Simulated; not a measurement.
# Mo: a trial structure relaxed, part 2 of 2

Where does Mo go from the start given, iodine type (Cmce, No. 64)?

DFT PBE, scalar-relativistic, plane waves, PAW.

### 4 Full relaxation

input.yaml

```yaml
crystal:
  lattice:
    - [-1.5803556816, 1.5803556816, 1.5803556816]
    - [1.5803556816, -1.5803556816, 1.5803556816]
    - [1.5803556816, 1.5803556816, -1.5803556816]
  atoms:
    - { symbol: Mo, position: [0.0, 0.0, 0.0] }
basis:
  ecutwfc: 420
kpoints:
  mp_grid: { grid: [18, 18, 18] }
hamiltonian:
  xc: pbe
scf:
  occupations: { method: gaussian, width: 0.1 }
output:
  forces: true
  stress: true
  eigenvalues: true
relax:
  adjacent_minimum: "off"
  f_tol: 0.01
  max_steps: 80
  cell: { stress_tol: 0.05 }
```

Log, cut to the lines that bear on the results:

```text
Warning: RAYON_NUM_THREADS=1 ignored (pool sized by the plan → 1); use --threads N
[...]
Pseudopotentials: kind: paw
Pseudopotential: Mo, paw, valence charge 14, recommended cutoff 420 eV (normal), Mo.paw
Functional definition: PBE
[...]
Crystal: 1 atoms, lattice volume = 15.788 Å³
Basis set: ecut = 420 eV, 321 PW (Γ), exchange–correlation on 40×40×40 points (8 copies of the dense FFT grid, shifted against one another)
Bands: 11, of which v1, the nominal top of the filled ones, is band 7 counted from 1 (6 counted from 0)
Symmetry: 48 space group operations
Space group: Im-3m (ITA 229), of the structure as read, at distance tolerance 2.5e-5 Å
k-points: 195 of 5832
[...]
SCF iter   1: F=—  HF=-4956.021422 eV  |F-HF|=—  |Δ(HF+E_count)|=         —  Δρ=2.71e-3  dr2=6.19e-4  ethr=1.77e-3  ⟨swp⟩=5.0  Hψ=12489  notcnv=0
[...]
Fermi energy:    20.885931 eV
[...]
--- Forces (eV/Å), atoms counted from 1 ---
  atom   1  Mo     0.00000000    -0.00000000     0.00000000
[...]
--- Stress (GPa, compression-positive) ---
        0.000461       0.000000       0.000000
       -0.000000       0.000461       0.000000
       -0.000000       0.000000       0.000461
  P = ⅓ Tr σ = 0.0005 GPa (0.005 kbar)
--- Band table (eV; the first three rows and the last of 195) ---
  k-point 0: bands = ["-40.4131", "-13.6947", "-13.6947", "-13.6947", "13.6730", "19.5227", "19.5227", "19.5227", "22.5099", "22.5099", "35.5488"]
[...]
--- Relaxed structure (3 steps of the walk, 2 accepted, 1 SCFs on fresh bases) ---
  F+E_penalty+E_count = -4956.02137672 eV   max|allowed force component| = 0.000e0 eV/Å   (the final SCF, on the basis selected at the relaxed cell)
  cell:  # Å, volume = 15.7838 Å³
    - [-1.5802186790498576, 1.5802186790498576, 1.5802186790498576]
    - [1.5802186790498576, -1.5802186790498576, 1.5802186790498576]
    - [1.5802186790498576, 1.5802186790498576, -1.5802186790498576]
  atoms:
    - { symbol: Mo, position: [0.0, 0.0, 0.0] }
```

Run time: 6.4 s. Hardware: 1 thread of an x86-64 CPU, shared host; peak memory 0.37 GiB.

The steps of the relaxation:

| step | E - E(step 1) (eV/cell) | largest force component (eV/Å) | pressure (GPa) | volume (Å³) |
| --- | --- | --- | --- | --- |
| 1 | 0.0000 | 0.0000 | -0.07 | 15.79 |
| 2 | 0.0000 | 0.0000 | 0.14 | 15.78 |
| 3 | 0.0000 | 0.0000 | 0.00 | 15.78 |
| 4 | 0.0000 | 0.0000 | 0.00 | 15.78 |

Step 1 is the start. Step 4 repeats the geometry before it on a plane-wave basis chosen anew for that cell, so its energy need not be comparable with the rows above.

Lengths and angles in the start's conventional setting:

|  | before | after | change |
| --- | --- | --- | --- |
| a (Å) | 3.161 | 3.160 | 0.0 % |
| b (Å) | 3.161 | 3.160 | 0.0 % |
| c (Å) | 3.161 | 3.160 | 0.0 % |
| volume (Å³/atom) | 15.79 | 15.78 | 0.0 % |
| shortest distance (Å) | 2.737 | 2.737 | 0.0 % |
| space group (0.01 Å) | Im-3m | Im-3m | same |

The run keeps the 48 symmetry operations of the start, so it could not have lowered the symmetry.

### 5 Results

What follows sums up all 2 parts. Changes of volume or cell count from the first structure of part 1.

```
           quantity                                                                      value
cell (conventional)  a = 3.160 Å, b = 3.160 Å, c = 3.160 Å, α = 90.00°, β = 90.00°, γ = 90.00°
        space group                                                            Im-3m (No. 229)
             volume                                                              15.78 Å³/atom
    gap on the mesh                                                               none (metal)
```

What this shows: The structure ended in another space group than at the start: Cmce to Im-3m.
